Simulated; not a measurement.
# Sb3S: which structure is lowest, part 2 of 4

Aim: relax 2 candidate structures of Sb3S by the same steps and rank them by energy.

DFT PBE, scalar-relativistic, plane waves, PAW. Earlier steps stand in the parts before.

## 6. A first look at the start (candidate B)

Contents of input.yaml:

```yaml
crystal:
  lattice:
    - [6.7342445508, 0.0, 0.0]
    - [-3.3671222754, 5.8320268562, 0.0]
    - [0.0, 0.0, 5.4052702942]
  atoms:
    - { symbol: Sb, position: [0.833, 0.666, 0.25] }
    - { symbol: Sb, position: [0.167, 0.833, 0.75] }
    - { symbol: Sb, position: [0.334, 0.167, 0.25] }
    - { symbol: Sb, position: [0.167, 0.334, 0.75] }
    - { symbol: Sb, position: [0.833, 0.167, 0.25] }
    - { symbol: Sb, position: [0.666, 0.833, 0.75] }
    - { symbol: S, position: [0.3333333333, 0.6666666667, 0.25] }
    - { symbol: S, position: [0.6666666667, 0.3333333333, 0.75] }
basis:
  ecutwfc: 420
kpoints:
  mp_grid: { grid: [3, 3, 4] }
hamiltonian:
  xc: pbe
scf:
  occupations: { method: gaussian, width: 0.1 }
  lower_state_search: "off"
output:
  forces: true
  stress: true
  eigenvalues: true
```

Command:

```bash
dft run input.yaml --threads 1 --pin off --max-ram 2560MiB --backend cpu --events-out ev --progress --plain --runs-dir out
```

What it wrote, cut to the lines that bear on the results:

```text
[...]
SCF converged after 6 iterations
Free energy (F): -40708.634027 eV
[...]
E sigma→0 (E₀):  -40708.629288 eV
Entropy (-TS):   -0.009479 eV (-1.185 meV/atom)
Fermi energy:    9.734899 eV
[...]
--- Forces (eV/Å), atoms counted from 1 ---
  atom   1  Sb    -0.00000000     0.23942283     0.00000000
  atom   2  Sb    -0.20734625     0.11971141     0.00000000
  atom   3  Sb    -0.20734625    -0.11971141     0.00000000
[...]
  atom   5  Sb     0.20734625    -0.11971141     0.00000000
  atom   6  Sb     0.20734625     0.11971141     0.00000000
  atom   7  S     -0.00000000     0.00000000     0.00000000
  atom   8  S      0.00000000    -0.00000000     0.00000000
[...]
--- Stress (GPa, compression-positive) ---
       -4.611988      -0.000000       0.000000
        0.000000      -4.611988       0.000000
        0.000000       0.000000      -4.519424
  P = ⅓ Tr σ = -4.5811 GPa (-45.811 kbar)
--- Band table (eV; the first three rows and the last of 9) ---
[...]
```

Wall time 5.4 s (1 thread of Intel Xeon Platinum 8488C (Sapphire Rapids), shared host); peak memory 0.5 GiB.

From the probe: pressure -4.6 GPa, largest force 0.24 eV/Å, gap on this mesh none (metal). With stress or forces this large, a rough relaxation on a coarse mesh goes ahead of the careful one.

## 7. Rough relaxation on the coarse mesh (candidate B)

Changes to input.yaml since step 6:

```diff
@@ -27 +27,6 @@
   eigenvalues: true
+relax:
+  adjacent_minimum: "off"
+  f_tol: 0.04
+  max_steps: 70
+  cell: { stress_tol: 0.4 }
```

Command:

```bash
dft run input.yaml --threads 1 --pin off --max-ram 2560MiB --backend cpu --events-out ev --progress --plain --runs-dir out
```

What it wrote:

```text
Warning: RAYON_NUM_THREADS=1 ignored (pool sized by the plan → 1); use --threads N
[... 9 set-up lines as earlier in the session ...]
Crystal: 8 atoms, lattice volume = 212.288 Å³
Basis set: ecut = 420 eV, 4171 PW (Γ), exchange–correlation on 96×96×80 points (8 copies of the dense FFT grid, shifted against one another)
Bands: 62, of which v1, the nominal top of the filled ones, is band 51 counted from 1 (50 counted from 0)
Symmetry: 24 space group operations
Space group: P63/mmc (ITA 194), of the structure as read, at distance tolerance 6.0e-5 Å
k-points: 9 of 36
[... 8 set-up lines as earlier in the session ...]
SCF iter   1: F=—  HF=-40708.644141 eV  |F-HF|=—  |Δ(HF+E_count)|=         —  Δρ=2.85e-3  dr2=4.03e-2  ethr=1.77e-3  ⟨swp⟩=8.4  Hψ=2267  notcnv=0
preconditioner: auto → Kerker (q_TF=auto, 2.415 Å⁻¹)  [metal: Δε(μ)=0.099 eV  Ē_g=7.287 eV  σ=0.100 eV  W_gap=0.47  n_scr=46 (ndim 8)  ℏωp=16.5 eV  f_vac=0.000  D(μ)=2.13/eV (n_scr^D=8)]
SCF iter   2: F=—  HF=-40708.636101 eV  |F-HF|=—  |Δ(HF+E_count)|=   8.04e-3  Δρ=1.78e-3  dr2=1.71e-2  ethr=3.95e-5  ⟨swp⟩=2.0  Hψ=687  notcnv=0
preconditioner: auto → Resta (q_TF=auto, 2.415 Å⁻¹)  ε∞=6.1  [insulator: Δε(μ)=0.112 eV  Ē_g=7.282 eV  σ=0.100 eV  W_gap=0.52  n_scr=46 (ndim 8)  ℏωp=16.5 eV  f_vac=0.000  D(μ)=2.03/eV (n_scr^D=8)  ε∞_Penn≈6.1]
SCF iter   3: F=—  HF=-40708.634265 eV  |F-HF|=—  |Δ(HF+E_count)|=   1.84e-3  Δρ=4.32e-4  dr2=2.61e-4  ethr=1.68e-5  ⟨swp⟩=2.1  Hψ=633  notcnv=0
SCF iter   4: F=—  HF=-40708.634094 eV  |F-HF|=—  |Δ(HF+E_count)|=   1.72e-4  Δρ=1.60e-4  dr2=4.57e-5  ethr=2.55e-7  ⟨swp⟩=2.0  Hψ=966  notcnv=0
SCF iter   5: F=—  HF=-40708.634029 eV  |F-HF|=—  |Δ(HF+E_count)|=   6.50e-5  Δρ=4.38e-5  dr2=3.35e-6  ethr=4.48e-8  ⟨swp⟩=2.0  Hψ=981  notcnv=0
SCF iter   6: F=-40708.634027 eV  HF=-40708.634027 eV  |F-HF|=3.90e-8  |Δ(HF+E_count)|=   1.40e-6  Δρ=6.67e-6  dr2=8.00e-8  ethr=9.80e-11  ⟨swp⟩=7.8  Hψ=2726  notcnv=0
SCF 1 converged in 6 iterations: F = -40708.634027 eV  dr2 = 8.00e-8
relax step   1: F+E_penalty+E_count = -40708.63402715 eV  Δ(F+E_penalty+E_count) = +0.000e0 eV  max|allowed force component| = 2.394e-1 eV/Å  Δτ_max = 0.0000 Å  P = -4.581 GPa  Ω = 212.288 Å³  (6 SCF iters, dr2 threshold 1.00e-7 eV, accepted)
Crystal: 8 atoms, lattice volume = 187.009 Å³
Basis set: ecut = 420 eV, 3665 PW (Γ), exchange–correlation on 96×96×80 points (8 copies of the dense FFT grid, shifted against one another)
[... 2 set-up lines as earlier in the session ...]
iter 1 solved again at ethr=3.04e-5 eV; its pass at ethr=3.10e-3 eV (dr2=3.10e-2 eV) is discarded
SCF iter   1: F=—  HF=-40708.807464 eV  |F-HF|=—  |Δ(HF+E_count)|=         —  Δρ=2.71e-3  dr2=3.21e-2  ethr=3.04e-5  ⟨swp⟩=1.8  Hψ=2935  notcnv=0
preconditioner: auto → Resta (q_TF=auto, 2.466 Å⁻¹)  ε∞=5.9  [insulator: Δε(μ)=0.257 eV  Ē_g=7.969 eV  σ=0.100 eV  W_gap=0.80  n_scr=46 (ndim 8)  ℏωp=17.6 eV  f_vac=0.000  D(μ)=1.20/eV (n_scr^D=0)  ε∞_Penn≈5.9]
SCF iter   2: F=—  HF=-40708.803618 eV  |F-HF|=—  |Δ(HF+E_count)|=   3.85e-3  Δρ=1.56e-3  dr2=9.86e-3  ethr=3.04e-5  ⟨swp⟩=1.2  Hψ=560  notcnv=0
SCF iter   3: F=—  HF=-40708.802388 eV  |F-HF|=—  |Δ(HF+E_count)|=   1.23e-3  Δρ=2.91e-4  dr2=1.84e-4  ethr=9.66e-6  ⟨swp⟩=2.0  Hψ=682  notcnv=0
SCF iter   4: F=—  HF=-40708.802380 eV  |F-HF|=—  |Δ(HF+E_count)|=   8.83e-6  Δρ=8.60e-5  dr2=1.55e-5  ethr=1.81e-7  ⟨swp⟩=2.0  Hψ=729  notcnv=0
iter 5 did not close the SCF: its close was put off for the readings that it lacked (scf_convergence_deferred on its scf_iter line)
SCF iter   5: F=-40708.802387 eV  HF=-40708.802387 eV  |F-HF|=8.93e-8  |Δ(HF+E_count)|=   7.26e-6  Δρ=1.60e-5  dr2=6.11e-7  ethr=1.52e-8  ⟨swp⟩=2.9  Hψ=1004  notcnv=0
SCF iter   6: F=-40708.802387 eV  HF=-40708.802387 eV  |F-HF|=2.45e-8  |Δ(HF+E_count)|=   2.60e-7  Δρ=3.56e-6  dr2=4.49e-8  ethr=5.99e-10  ⟨swp⟩=3.8  Hψ=2321  notcnv=0
SCF 2 converged in 6 iterations: F = -40708.802387 eV  dr2 = 4.49e-8
relax step   2: F+E_penalty+E_count = -40708.80238706 eV  Δ(F+E_penalty+E_count) = -1.684e-1 eV  max|allowed force component| = 2.724e-1 eV/Å  Δτ_max = 0.0496 Å  P = +3.768 GPa  Ω = 187.009 Å³  energy of the carried Pulay correction = +4.916e-3 eV  (6 SCF iters, dr2 threshold 8.00e-7 eV, accepted)
Crystal: 8 atoms, lattice volume = 197.431 Å³
Basis set: ecut = 420 eV, 3809 PW (Γ), exchange–correlation on 96×96×80 points (8 copies of the dense FFT grid, shifted against one another)
iter 1 solved again at ethr=7.01e-6 eV; its pass at ethr=3.10e-3 eV (dr2=7.15e-3 eV) is discarded
SCF iter   1: F=—  HF=-40708.914072 eV  |F-HF|=—  |Δ(HF+E_count)|=         —  Δρ=1.25e-3  dr2=6.30e-3  ethr=7.01e-6  ⟨swp⟩=3.1  Hψ=3288  notcnv=0
preconditioner: auto → Resta (q_TF=auto, 2.444 Å⁻¹)  ε∞=6.0  [insulator: Δε(μ)=0.168 eV  Ē_g=7.663 eV  σ=0.100 eV  W_gap=0.62  n_scr=46 (ndim 8)  ℏωp=17.1 eV  f_vac=0.000  D(μ)=1.32/eV (n_scr^D=0)  ε∞_Penn≈6.0]
SCF iter   2: F=—  HF=-40708.913500 eV  |F-HF|=—  |Δ(HF+E_count)|=   5.72e-4  Δρ=7.19e-4  dr2=1.86e-3  ethr=6.17e-6  ⟨swp⟩=1.2  Hψ=560  notcnv=0
SCF iter   3: F=—  HF=-40708.913382 eV  |F-HF|=—  |Δ(HF+E_count)|=   1.18e-4  Δρ=1.71e-4  dr2=7.59e-5  ethr=1.82e-6  ⟨swp⟩=2.0  Hψ=673  notcnv=0
SCF iter   4: F=—  HF=-40708.913353 eV  |F-HF|=—  |Δ(HF+E_count)|=   2.92e-5  Δρ=4.46e-5  dr2=4.65e-6  ethr=7.44e-8  ⟨swp⟩=3.0  Hψ=1014  notcnv=0
iter 5 did not close the SCF: its close was put off for the readings that it lacked (scf_convergence_deferred on its scf_iter line)
SCF iter   5: F=-40708.913355 eV  HF=-40708.913355 eV  |F-HF|=8.03e-8  |Δ(HF+E_count)|=   2.18e-6  Δρ=8.71e-6  dr2=1.45e-7  ethr=4.56e-9  ⟨swp⟩=3.0  Hψ=1034  notcnv=0
SCF iter   6: F=-40708.913355 eV  HF=-40708.913355 eV  |F-HF|=9.97e-10  |Δ(HF+E_count)|=   1.03e-7  Δρ=2.11e-6  dr2=7.37e-9  ethr=1.42e-10  ⟨swp⟩=2.0  Hψ=1738  notcnv=0
the search or the solves at the SCF's close seem to have found levels that the self-consistency loop had missed (the run counts 1). By its estimate they hold under 1e-12 electrons; where the run keeps them, the occupations were computed again with them
SCF 3 converged in 6 iterations: F = -40708.913355 eV  dr2 = 7.37e-9
relax step   3: F+E_penalty+E_count = -40708.91335540 eV  Δ(F+E_penalty+E_count) = -1.110e-1 eV  max|allowed force component| = 7.044e-2 eV/Å  Δτ_max = 0.0266 Å  P = -0.565 GPa  Ω = 197.431 Å³  energy of the carried Pulay correction = +2.816e-3 eV  (6 SCF iters, dr2 threshold 8.00e-7 eV, accepted)
Crystal: 8 atoms, lattice volume = 195.967 Å³
Basis set: ecut = 420 eV, 3785 PW (Γ), exchange–correlation on 96×96×80 points (8 copies of the dense FFT grid, shifted against one another)
iter 1 solved again at ethr=3.58e-7 eV; its pass at ethr=3.10e-3 eV (dr2=3.65e-4 eV) is discarded
SCF iter   1: F=—  HF=-40708.918507 eV  |F-HF|=—  |Δ(HF+E_count)|=         —  Δρ=3.51e-4  dr2=3.03e-4  ethr=3.58e-7  ⟨swp⟩=3.0  Hψ=2694  notcnv=0
preconditioner: auto → Resta (q_TF=auto, 2.447 Å⁻¹)  ε∞=6.0  [insulator: Δε(μ)=0.237 eV  Ē_g=7.704 eV  σ=0.100 eV  W_gap=0.81  n_scr=46 (ndim 8)  ℏωp=17.2 eV  f_vac=0.000  D(μ)=1.30/eV (n_scr^D=0)  ε∞_Penn≈6.0]
SCF iter   2: F=—  HF=-40708.918487 eV  |F-HF|=—  |Δ(HF+E_count)|=   1.99e-5  Δρ=2.02e-4  dr2=1.02e-4  ethr=2.97e-7  ⟨swp⟩=1.1  Hψ=559  notcnv=0
SCF iter   3: F=—  HF=-40708.918474 eV  |F-HF|=—  |Δ(HF+E_count)|=   1.33e-5  Δρ=2.55e-5  dr2=1.17e-6  ethr=9.99e-8  ⟨swp⟩=2.0  Hψ=737  notcnv=0
iter 4 did not close the SCF: its close was put off for the readings that it lacked (scf_convergence_deferred on its scf_iter line)
SCF iter   4: F=-40708.918474 eV  HF=-40708.918474 eV  |F-HF|=2.84e-8  |Δ(HF+E_count)|=   3.07e-7  Δρ=8.48e-6  dr2=1.34e-7  ethr=1.15e-9  ⟨swp⟩=3.0  Hψ=1052  notcnv=0
iter 5 did not close the SCF: its close was put off for the readings that it lacked (scf_convergence_deferred on its scf_iter line)
SCF iter   5: F=-40708.918474 eV  HF=-40708.918474 eV  |F-HF|=2.04e-9  |Δ(HF+E_count)|=   5.13e-8  Δρ=1.69e-6  dr2=6.40e-9  ethr=1.32e-10  ⟨swp⟩=2.0  Hψ=984  notcnv=0
SCF iter   6: F=-40708.918474 eV  HF=-40708.918474 eV  |F-HF|=5.82e-11  |Δ(HF+E_count)|=   3.36e-9  Δρ=4.40e-7  dr2=3.58e-10  ethr=6.28e-12  ⟨swp⟩=1.1  Hψ=1674  notcnv=0
SCF 4 converged in 6 iterations: F = -40708.918474 eV  dr2 = 3.58e-10
relax step   4: F+E_penalty+E_count = -40708.91847416 eV  Δ(F+E_penalty+E_count) = -5.119e-3 eV  max|allowed force component| = 1.965e-2 eV/Å  Δτ_max = 0.0078 Å  P = +0.005 GPa  Ω = 195.967 Å³  energy of the carried Pulay correction = +3.104e-3 eV  (6 SCF iters, dr2 threshold 8.00e-7 eV, accepted)
Basis set: ecut = 420 eV, 3785 PW (Γ), exchange–correlation on 90×90×72 points (8 copies of the dense FFT grid, shifted against one another)
[... 1 set-up line as earlier in the session ...]
iter 1 solved again at ethr=4.38e-7 eV; its pass at ethr=3.10e-3 eV (dr2=4.47e-4 eV) is discarded
SCF iter   1: F=—  HF=-40708.915080 eV  |F-HF|=—  |Δ(HF+E_count)|=         —  Δρ=7.48e-5  dr2=1.28e-6  ethr=4.38e-7  ⟨swp⟩=3.0  Hψ=3641  notcnv=0
preconditioner: auto → Resta (q_TF=auto, 2.447 Å⁻¹)  ε∞=6.0  [insulator: Δε(μ)=0.237 eV  Ē_g=7.705 eV  σ=0.100 eV  W_gap=0.82  n_scr=46 (ndim 8)  ℏωp=17.2 eV  f_vac=0.000  D(μ)=1.30/eV (n_scr^D=0)  ε∞_Penn≈6.0]
SCF iter   2: F=—  HF=-40708.915065 eV  |F-HF|=—  |Δ(HF+E_count)|=   1.51e-5  Δρ=3.95e-5  dr2=3.53e-7  ethr=1.25e-9  ⟨swp⟩=2.1  Hψ=999  notcnv=0
SCF iter   3: F=—  HF=-40708.915066 eV  |F-HF|=—  |Δ(HF+E_count)|=   1.34e-6  Δρ=2.21e-6  dr2=5.37e-9  ethr=3.46e-10  ⟨swp⟩=2.0  Hψ=1014  notcnv=0
iter 4 did not close the SCF: its close was put off for the readings that it lacked (scf_convergence_deferred on its scf_iter line)
SCF iter   4: F=-40708.915066 eV  HF=-40708.915066 eV  |F-HF|=3.71e-10  |Δ(HF+E_count)|=  6.69e-10  Δρ=5.93e-7  dr2=8.64e-10  ethr=5.26e-12  ⟨swp⟩=2.0  Hψ=983  notcnv=0
iter 5 did not close the SCF: its close was put off for the readings that it lacked (scf_convergence_deferred on its scf_iter line)
SCF iter   5: F=-40708.915066 eV  HF=-40708.915066 eV  |F-HF|=1.46e-11  |Δ(HF+E_count)|=  4.37e-11  Δρ=1.32e-7  dr2=3.53e-11  ethr=1.00e-12  ⟨swp⟩=2.6  Hψ=944  notcnv=0
SCF iter   6: F=-40708.915066 eV  HF=-40708.915066 eV  |F-HF|=1.46e-11  |Δ(HF+E_count)|=    0.00e0  Δρ=3.84e-8  dr2=2.50e-12  ethr=1.00e-12  ⟨swp⟩=1.4  Hψ=1225  notcnv=0
SCF 5 converged in 6 iterations: F = -40708.915066 eV  dr2 = 2.50e-12
relax step   5: F+E_penalty+E_count = -40708.91506613 eV  Δ(F+E_penalty+E_count) = +3.408e-3 eV  max|allowed force component| = 1.960e-2 eV/Å  Δτ_max = 0.0000 Å  P = +0.009 GPa  Ω = 195.967 Å³  stress off target by 2.86e-2 GPa  SCF on the basis re-selected at this cell (its energy is not comparable with the rows above)  (6 SCF iters)
basis re-selected at this cell: Δ(F+E_penalty+E_count) = +3.408e-3 eV, ΔP = +0.003 GPa vs the last step (what re-selecting the basis moved, of the pressure what is left beyond the Pulay correction that the steps carried, after the strain that the cell walked since its last selection, with what the two solves' SCF thresholds leave and, on support functions, any second-order correction that the steps lacked; it is no measure of the basis error at this ecutwfc). The dense FFT grid was sized anew with the basis: this SCF ran on 45×45×36 points, the steps before it on 48×48×40, so part of this shift can come from that change (see relax.cell in the input reference). This SCF's stress stands 2.86e-2 GPa from its target on what of the cell is left free (relax.cell.stress_tol is 4.00e-1 GPa) and its largest allowed force component is 1.96e-2 eV/Å (relax.f_tol is 4.00e-2 eV/Å): within both
SCF converged after 6 iterations
Free energy (F): -40708.915066 eV
Harris-Foulkes:  -40708.915066 eV  (|F-HF|=1.46e-11)
Internal energy: -40708.908566 eV  (E = F + TS)
E sigma→0 (E₀):  -40708.911816 eV
Entropy (-TS):   -0.006500 eV (-0.812 meV/atom)
Fermi energy:    10.937614 eV
--- Per-component energies (eV) ---
  E_band       = -880.297727
  E_kinetic    = 1447.416413
  E_local      = -9168.104298  (includes V_loc(G=0)·N_el)
  E_nonlocal   = 2225.620037
  E_hartree    = 4164.558264
  E_xc         = -1023.732843
  E_vxc        = -750.676914  (∫ρ·V_xc dr)
  E_paw        = -28645.408355  (= ΣΔE_a)
  E_vpaw       = -2963.669318  (= ΣTr[D̂ρ^β])
  E_aug_tail   = -0.000006  (compensation charges beyond the density's cutoff)
  E_ewald      = -9709.257778
  E_smearing   = -0.006500  (= −TS)
  E_closure    = -0.000000  (closes the sum)
  Σ components = -40708.915066   (vs F -40708.915066, Δ=0.00e0)
--- Forces (eV/Å), atoms counted from 1 ---
  atom   1  Sb     0.00000000     0.01959923     0.00000000
  atom   2  Sb    -0.01697343     0.00979961     0.00000000
  atom   3  Sb    -0.01697343    -0.00979961     0.00000000
  atom   4  Sb     0.00000000    -0.01959923     0.00000000
  atom   5  Sb     0.01697343    -0.00979961     0.00000000
  atom   6  Sb     0.01697343     0.00979961     0.00000000
  atom   7  S      0.00000000     0.00000000     0.00000000
  atom   8  S     -0.00000000    -0.00000000     0.00000000
  max |Σ_I F_I| component: 9.25e-18 eV/Å
--- Stress (GPa, compression-positive) ---
       -0.001425       0.000000       0.000000
       -0.000000      -0.001425       0.000000
        0.000000       0.000000       0.028628
  P = ⅓ Tr σ = 0.0086 GPa (0.086 kbar)
--- Band table (eV; the first three rows and the last of 9) ---
  k-point 0: bands = ["-18.5319", "-18.5296", "-18.5296", "-18.5179", "-18.5093", "-18.5071", "-18.5071", "-18.4989", "-18.4989", "-18.4936", "-18.4846", "-18.4820", "-18.4820", "-18.4698", "-18.4575", "-18.4575", "-18.4517", "-18.4517", "-18.4423", "-18.4314", "-18.4314", "-18.4257", "-18.4257", "-18.4256", "-18.4256", "-18.4102", "-18.4052", "-18.3970", "-18.3970", "-18.3959", "-2.8165", "-1.2202", "0.2964", "1.4967", "1.4967", "1.8873", "3.1463", "3.1463", "5.0193", "5.8370", "6.6681", "6.6681", "7.4526", "7.7538", "7.7538", "8.0641", "8.7314", "8.7314", "9.6031", "10.6557", "10.6557", "11.3479", "11.3479", "11.8644", "12.2449", "12.2449", "15.2959", "15.2959", "15.5572", "15.6369", "15.7131", "15.7131"]
  k-point 1: bands = ["-18.5282", "-18.5282", "-18.5268", "-18.5167", "-18.5167", "-18.5130", "-18.5028", "-18.4978", "-18.4954", "-18.4954", "-18.4863", "-18.4863", "-18.4825", "-18.4702", "-18.4545", "-18.4545", "-18.4502", "-18.4502", "-18.4409", "-18.4321", "-18.4321", "-18.4319", "-18.4319", "-18.4284", "-18.4169", "-18.4169", "-18.4016", "-18.3968", "-18.3942", "-18.3942", "-2.5490", "-1.3122", "0.3087", "0.9791", "1.7848", "1.7848", "3.1282", "3.1282", "5.3737", "5.6245", "5.6245", "6.3315", "6.7934", "6.8005", "6.8005", "9.1636", "10.4710", "10.4710", "10.6440", "10.6440", "10.8714", "12.1899", "12.1899", "12.2271", "12.8746", "12.8746", "13.6780", "14.7162", "15.0934", "15.0934", "15.6060", "15.6060"]
  k-point 2: bands = ["-18.5248", "-18.5248", "-18.5248", "-18.5248", "-18.5161", "-18.5161", "-18.4996", "-18.4996", "-18.4923", "-18.4923", "-18.4923", "-18.4923", "-18.4660", "-18.4660", "-18.4519", "-18.4519", "-18.4519", "-18.4519", "-18.4498", "-18.4498", "-18.4339", "-18.4339", "-18.4339", "-18.4339", "-18.4002", "-18.4002", "-18.4002", "-18.4002", "-18.3989", "-18.3989", "-1.8632", "-1.8632", "0.3669", "0.3669", "2.5415", "2.5415", "2.5415", "2.5415", "5.3791", "5.3791", "5.6037", "5.6037", "5.6037", "5.6037", "9.7700", "9.7700", "11.1086", "11.1086", "11.1086", "11.1086", "11.2051", "11.2051", "13.2597", "13.2597", "13.4405", "13.4405", "13.4405", "13.4405", "15.2248", "15.2248", "15.2248", "15.2248"]
  k-point 8: bands = ["-18.5188", "-18.5188", "-18.5071", "-18.5071", "-18.4982", "-18.4982", "-18.4965", "-18.4965", "-18.4792", "-18.4792", "-18.4712", "-18.4712", "-18.4705", "-18.4705", "-18.4575", "-18.4575", "-18.4549", "-18.4549", "-18.4428", "-18.4428", "-18.4415", "-18.4415", "-18.4412", "-18.4412", "-18.4310", "-18.4310", "-18.4182", "-18.4182", "-18.4085", "-18.4085", "-1.4977", "-1.4977", "0.2812", "0.2812", "0.7522", "0.7522", "2.5991", "2.5991", "6.5442", "6.5442", "7.5252", "7.5252", "8.5877", "8.5877", "8.8941", "8.8941", "9.2256", "9.2256", "9.9469", "9.9469", "11.5318", "11.5318", "11.7662", "11.7662", "11.9207", "11.9207", "12.0520", "12.0520", "12.9314", "12.9314", "14.1001", "14.1001"]
--- Relaxed structure (4 steps of the walk, 4 accepted, 1 SCFs on fresh bases) ---
  F+E_penalty+E_count = -40708.91506613 eV   max|allowed force component| = 1.960e-2 eV/Å   (the final SCF, on the basis selected at the relaxed cell)
  cell:  # Å, volume = 195.9672 Å³
    - [6.533871174926769, 0.0, 0.0]
    - [-3.2669355874633843, 5.658498422541459, 0.0]
    - [0.0, 0.0, 5.300435256306153]
  atoms:
    - { symbol: Sb, position: [0.835641293612711, 0.6712825872254221, 0.25] }
    - { symbol: Sb, position: [0.16435870638728894, 0.8356412936127109, 0.7500000000000001] }
    - { symbol: Sb, position: [0.328717412774578, 0.16435870638728903, 0.25] }
    - { symbol: Sb, position: [0.16435870638728903, 0.32871741277457805, 0.7500000000000001] }
    - { symbol: Sb, position: [0.8356412936127111, 0.16435870638728903, 0.25] }
    - { symbol: Sb, position: [0.671282587225422, 0.8356412936127109, 0.7500000000000001] }
    - { symbol: S, position: [0.3333333333333333, 0.6666666666666667, 0.25] }
    - { symbol: S, position: [0.6666666666666667, 0.3333333333333333, 0.7500000000000001] }
```

Wall time 40 s (1 thread of Intel Xeon Platinum 8488C (Sapphire Rapids), shared host); peak memory 0.53 GiB.

Step by step:

```csv
step,E - E(step 1) (eV/cell),largest force component (eV/Å),pressure (GPa),volume (Å³)
1,0.0000,0.2394,-4.58,212.29
2,-0.1684,0.2724,3.77,187.01
3,-0.2793,0.0704,-0.57,197.43
4,-0.2844,0.0197,0.01,195.97
5,-0.2810,0.0196,0.01,195.97
```

Step 1 is the start. Step 5 repeats the geometry before it on a plane-wave basis chosen anew for that cell, so its energy need not be comparable with the rows above.

|  | before | after | change |
| --- | --- | --- | --- |
| a (Å) | 6.734 | 6.534 | -3.0 % |
| b (Å) | 6.734 | 6.534 | -3.0 % |
| c (Å) | 5.405 | 5.300 | -1.9 % |
| volume (Å³/atom) | 26.54 | 24.50 | -7.7 % |
| shortest distance (Å) | 3.327 | 3.222 | -3.2 % |
| space group (0.01 Å) | P6_3/mmc | P6_3/mmc | same |

Forces and stress were held to the start's 24 operations: a distortion of lower symmetry was not tested.

[end of part 2 of 4]
